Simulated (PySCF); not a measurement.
# C7H8: a tour of settings, part 2 of 2

PySCF 2.14.0. Atoms count from 0. The steps go on from the part before.

**6. J couplings: OPBE/6-31G-J**

What the job is given:

```
{"job": {"kind": "j", "xc": "OPBE", "basis": "6-31G-J"}, "charge": 0, "multiplicity": 1}
C      2.287854    -0.801781     0.793970
C      1.639452     0.135747     0.144945
C      1.565603     1.374066    -0.598860
C      0.422839     0.726460    -0.382359
C     -1.003321     0.604440    -0.519735
C     -1.587299    -0.787770    -0.617769
C     -1.772586    -0.003652     0.632798
H      1.775528    -1.647832     1.220409
H      3.355634    -0.763986     0.925547
H      2.072576     2.209193    -1.017770
H     -1.485939     1.395424    -1.083501
H     -0.892476    -1.613545    -0.602208
H     -2.431162    -0.931094    -1.275135
H     -2.746664     0.404874     0.854106
H     -1.204454    -0.292555     1.503648
```

Method: OPBE/6-31G-J indirect spin-spin coupling, non-relativistic, gas phase.

Output:

```text
coarse grid: 12568 points
cycle   1  E = -271.3177096598  dE =  1.031e+00  |g| = 5.076e-01  |ddm| = 3.963e+00
cycle   2  E = -271.2154596777  dE =  1.022e-01  |g| = 7.749e-01  |ddm| = 1.655e+00
cycle   3  E = -271.3786693254  dE = -1.632e-01  |g| = 2.032e-01  |ddm| = 1.178e+00
cycle   4  E = -271.3909383584  dE = -1.227e-02  |g| = 4.545e-02  |ddm| = 3.734e-01
cycle   5  E = -271.3912075878  dE = -2.692e-04  |g| = 3.440e-02  |ddm| = 8.172e-02
cycle   6  E = -271.3915026720  dE = -2.951e-04  |g| = 7.287e-03  |ddm| = 4.730e-02
cycle   7  E = -271.3915163335  dE = -1.366e-05  |g| = 2.083e-03  |ddm| = 1.164e-02
cycle   8  E = -271.3915174019  dE = -1.068e-06  |g| = 5.632e-04  |ddm| = 3.116e-03
final grid: 121432 points
cycle   9  E = -271.2887589550  dE = -3.411e-04  |g| = 1.226e-02  |ddm| = 6.976e-02
cycle  10  E = -271.2887382165  dE =  2.074e-05  |g| = 1.330e-02  |ddm| = 3.094e-02
cycle  11  E = -271.2887823592  dE = -4.414e-05  |g| = 4.664e-03  |ddm| = 2.387e-02
cycle  12  E = -271.2887871630  dE = -4.804e-06  |g| = 2.234e-03  |ddm| = 8.040e-03
cycle  13  E = -271.2887884029  dE = -1.240e-06  |g| = 5.764e-04  |ddm| = 2.716e-03
cycle  14  E = -271.2887884868  dE = -8.394e-08  |g| = 1.404e-04  |ddm| = 7.012e-04
cycle  15  E = -271.2887884919  dE = -5.093e-09  |g| = 4.327e-05  |ddm| = 2.697e-04
cycle  16  E = -271.2887884925  dE = -5.786e-10  |g| = 9.388e-06  |ddm| = 8.529e-05
converged SCF energy = -271.2887884925

Indirect spin-spin couplings (Hz)
  i      j    bonds     total        FC       PSO       DSO        SD
  0 C    1 C    1     93.463    99.653    -6.401     0.211         -
  0 C    2 C    2     -3.675    -2.347    -1.219    -0.108         -
  0 C    3 C    2     -3.830    -2.569    -1.176    -0.084         -
  0 C    4 C    3     -0.630    -0.586     0.003    -0.048         -
  0 C    7 H    1    142.493   140.578     1.151     0.764         -
  0 C    8 H    1    144.589   142.747     1.101     0.742         -
  0 C    9 H    3     -1.988    -1.413    -0.155    -0.419         -
  0 C   10 H    4      0.176     0.410     0.110    -0.343         -
  0 C   12 H    5     -0.205    -0.047     0.069    -0.228         -
  0 C   13 H    5     -0.204    -0.044     0.071    -0.230         -
  1 C    2 C    1     11.875    13.736    -2.074     0.213         -
  1 C    3 C    1      8.776    10.480    -1.962     0.257         -
  1 C    4 C    2     -2.210    -1.932    -0.246    -0.031         -
  1 C    5 C    3      0.598     0.617    -0.020     0.000         -
  1 C    6 C    3      0.469     0.487    -0.017    -0.001         -
  1 C    7 H    2      0.623     2.134    -1.126    -0.385         -
  1 C    8 H    2      0.531     2.054    -1.115    -0.408         -
  1 C    9 H    2     -0.076     0.438     0.098    -0.612         -
  1 C   10 H    3      6.696     7.070     0.025    -0.399         -
  1 C   12 H    4     -0.362    -0.183     0.085    -0.264         -
  1 C   13 H    4     -0.357    -0.178     0.088    -0.266         -
  2 C    3 C    1     26.637    33.295    -6.881     0.223         -
  2 C    4 C    2     -3.020    -2.285    -0.667    -0.068         -
  2 C    5 C    3      2.403     2.536    -0.060    -0.074         -
  2 C    6 C    3      2.334     2.464    -0.058    -0.073         -
  2 C    7 H    3     12.310    13.063    -0.249    -0.504         -
  2 C    8 H    3      5.886     6.294    -0.185    -0.224         -
  2 C    9 H    1    203.584   203.241    -0.507     0.850         -
  2 C   10 H    3      3.583     3.949    -0.203    -0.163         -
  2 C   11 H    4     -0.345    -0.184     0.052    -0.213         -
  2 C   14 H    4     -0.326    -0.179     0.058    -0.206         -
  3 C    4 C    1     58.906    60.979    -2.374     0.301         -
  3 C    5 C    2     -1.730    -1.526    -0.226     0.022         -
  3 C    6 C    2     -1.792    -1.587    -0.228     0.022         -
  3 C    7 H    3      5.388     5.748    -0.215    -0.144         -
  3 C    8 H    3     11.343    12.052    -0.260    -0.449         -
  3 C    9 H    2     -3.166    -1.924    -0.517    -0.725         -
  3 C   10 H    2      0.154     0.584    -0.349    -0.081         -
  3 C   11 H    3      6.368     6.303    -0.147     0.212         -
  3 C   12 H    3      3.565     3.795     0.105    -0.335         -
  3 C   13 H    3      3.536     3.764     0.107    -0.335         -
  3 C   14 H    3      6.359     6.283    -0.138     0.214         -
  4 C    5 C    1      5.052     5.166    -0.340     0.226         -
  4 C    6 C    1      4.806     4.909    -0.329     0.226         -
  4 C    7 H    4      1.682     1.747     0.007    -0.072         -
  4 C    8 H    4      0.559     0.756     0.096    -0.293         -
  4 C    9 H    3     -0.154     0.171    -0.036    -0.289         -
  4 C   10 H    1    148.809   146.878     0.798     1.133         -
  4 C   11 H    2     -2.880    -2.855     0.184    -0.209         -
  4 C   12 H    2     -1.875    -1.884     0.243    -0.235         -
  4 C   13 H    2     -1.870    -1.880     0.243    -0.234         -
  4 C   14 H    2     -2.847    -2.823     0.186    -0.209         -
  5 C    6 C    1      7.176     8.071    -1.089     0.194         -
  5 C    9 H    4     -0.810    -0.613     0.102    -0.299         -
  5 C   10 H    2     -1.087    -1.092     0.287    -0.281         -
  5 C   11 H    1    146.952   145.329     0.697     0.926         -
  5 C   12 H    1    145.623   143.939     0.799     0.885         -
  5 C   13 H    2     -2.121    -1.936     0.168    -0.353         -
  5 C   14 H    2     -2.188    -1.999     0.123    -0.312         -
  6 C    9 H    4     -0.924    -0.730     0.101    -0.295         -
  6 C   10 H    2     -1.214    -1.222     0.286    -0.278         -
  6 C   11 H    2     -2.186    -1.998     0.124    -0.312         -
  6 C   12 H    2     -2.112    -1.927     0.169    -0.354         -
  6 C   13 H    1    145.746   144.065     0.795     0.885         -
  6 C   14 H    1    146.961   145.341     0.695     0.925         -
  7 H    8 H    2     -5.635    -4.036     1.771    -3.370         -
  7 H    9 H    4      0.580     1.884     0.523    -1.827         -
  7 H   11 H    6      0.822     0.077    -0.619     1.364         -
  7 H   12 H    6     -0.341     0.040     0.243    -0.625         -
  7 H   13 H    6     -0.349     0.043     0.251    -0.642         -
  7 H   14 H    6      0.772     0.077    -0.587     1.282         -
  8 H    9 H    4      2.689     3.280     0.197    -0.788         -
  8 H   10 H    5      0.754     1.530     0.462    -1.239         -
  8 H   11 H    6     -0.350     0.019     0.178    -0.547         -
  8 H   12 H    6     -0.616     0.010     0.399    -1.025         -
  8 H   13 H    6     -0.613     0.013     0.400    -1.026         -
  8 H   14 H    6     -0.349     0.018     0.177    -0.544         -
  9 H   10 H    4      1.063     1.469     0.116    -0.522         -
  9 H   11 H    5     -0.597     0.110     0.381    -1.089         -
  9 H   12 H    5     -0.931    -0.284     0.418    -1.064         -
  9 H   13 H    5     -0.930    -0.291     0.412    -1.051         -
  9 H   14 H    5     -0.570     0.123     0.374    -1.066         -
 10 H   11 H    3      3.345     4.894     1.090    -2.639         -
 10 H   12 H    3      7.935     8.053     0.112    -0.229         -
 10 H   13 H    3      8.089     8.200     0.107    -0.219         -
 10 H   14 H    3      3.303     4.850     1.089    -2.635         -
 11 H   12 H    2     -9.236    -7.624     1.214    -2.826         -
 11 H   13 H    3      5.322     7.023     1.059    -2.759         -
 11 H   14 H    3      9.670     9.842     0.019    -0.190         -
 12 H   13 H    3      8.466     8.770     0.170    -0.474         -
 12 H   14 H    3      5.292     6.993     1.059    -2.760         -
 13 H   14 H    2     -9.186    -7.570     1.215    -2.831         -
```

Wall time 19 s (1 thread of Arm Neoverse V1, shared host).

A choice of the couplings up to four bonds, sorted by the number of bonds, with means over like pairs; isotopes 13C, 1H:

```csv
pair,bonds,J (Hz),Fermi contact (Hz),dihedral (°)
C2–H9,1,203.6,203.2,–
C4–H10,1,148.8,146.9,–
C5–H11,1,147.0,145.3,–
C5–H12,1,145.7,144.0,–
C0–H8,1,144.6,142.7,–
C0–H7,1,142.5,140.6,–
C0–C1,1,93.5,99.7,–
C3–C4,1,58.9,61.0,–
C2–C3,1,26.6,33.3,–
H11–H12,2,-9.2,-7.6,–
H7–H8,2,-5.6,-4.0,–
C0–C3,2,-3.8,-2.6,–
C0–C2,2,-3.7,-2.3,–
C3–H9,2,-3.2,-1.9,–
C2–C4,2,-3.0,-2.3,–
C4–H11,2,-2.9,-2.8,–
C1–C4,2,-2.2,-1.9,–
C5–H14,2,-2.2,-2.0,–
C2–H7,3,12.3,13.1,-180
C3–H8,3,11.3,12.1,180
H11–H14,3,9.7,9.8,0
H12–H13,3,8.5,8.8,0
H10–H12,3,8.0,8.1,2
C1–H10,3,6.7,7.1,-179
C3–H11,3,6.4,6.3,-1
C2–H8,3,5.9,6.3,0
C3–H7,3,5.4,5.7,0
H8–H9,4,2.7,3.3,–
C4–H7,4,1.7,1.7,–
H9–H10,4,1.1,1.5,–
```

The spin-dipole term was not solved, so all couplings lack that part.

Shifts (KT3/IGLO-II, unscaled) and these couplings together give the proton spectrum at 500 MHz below.

1H NMR δ 7.23 (dd, J = 2.7, 1.1 Hz, 1H), 3.44 (dd, J = 5.6, 2.7 Hz, 1H), 3.33 (d, J = 5.6 Hz, 1H), 2.00 (ttd, J = 8.0, 3.3, 1.1 Hz, 1H), 1.29 (m, 2H), 0.96 (m, 2H).

**7. Comparing the runs: NMR shifts**

Shifts (ppm) of some atoms, chosen among heavy atoms and hydrogens apart, with basis size and wall time:

```csv
run,C3,C2,C1,C0,C4,H9,H8,functions,time
KT3/IGLO-II,142.2,115.5,113.5,54.3,13.2,7.23,3.44,202,35 s
mPW1PW91/pcSseg-1,155.6,128.6,125.2,61.3,11.9,7.55,3.76,159,16 s
```

**8. What came out**

This closing draws on all 2 parts.

```
                                                             quantity                                            value
13C shifts against TMS (KT3/IGLO-II, means over atoms taken as alike)         142.2, 115.5, 113.5, 54.3, 13.2, 9.8 ppm
 1H shifts against TMS (KT3/IGLO-II, means over atoms taken as alike)           7.23, 3.44, 3.33, 2.00, 1.29, 0.96 ppm
                         largest coupling of the table (OPBE/6-31G-J)                          1J(C,H) C2–H9, 203.6 Hz
                                             range of the shift of C3                               142.2 to 155.6 ppm
                                        property runs in this session  5, of which 2 failed and 0 gave unsound results
```

In words: Single values in the summary come from the first run of each kind that ended normally (KT3/IGLO-II; OPBE/6-31G-J), which need not be the best level. Of the pairs tabulated at OPBE/6-31G-J, C2–H9 couples most strongly (203.6 Hz; Fermi contact 203.2 Hz). Couplings across rotatable bonds belong to this one conformer; where others are populated, the observed values are averages. In ppm, C3 moves most: its shift spreads over 13.4 ppm, from 142.2 (KT3/IGLO-II) to 155.6 (mPW1PW91/pcSseg-1).
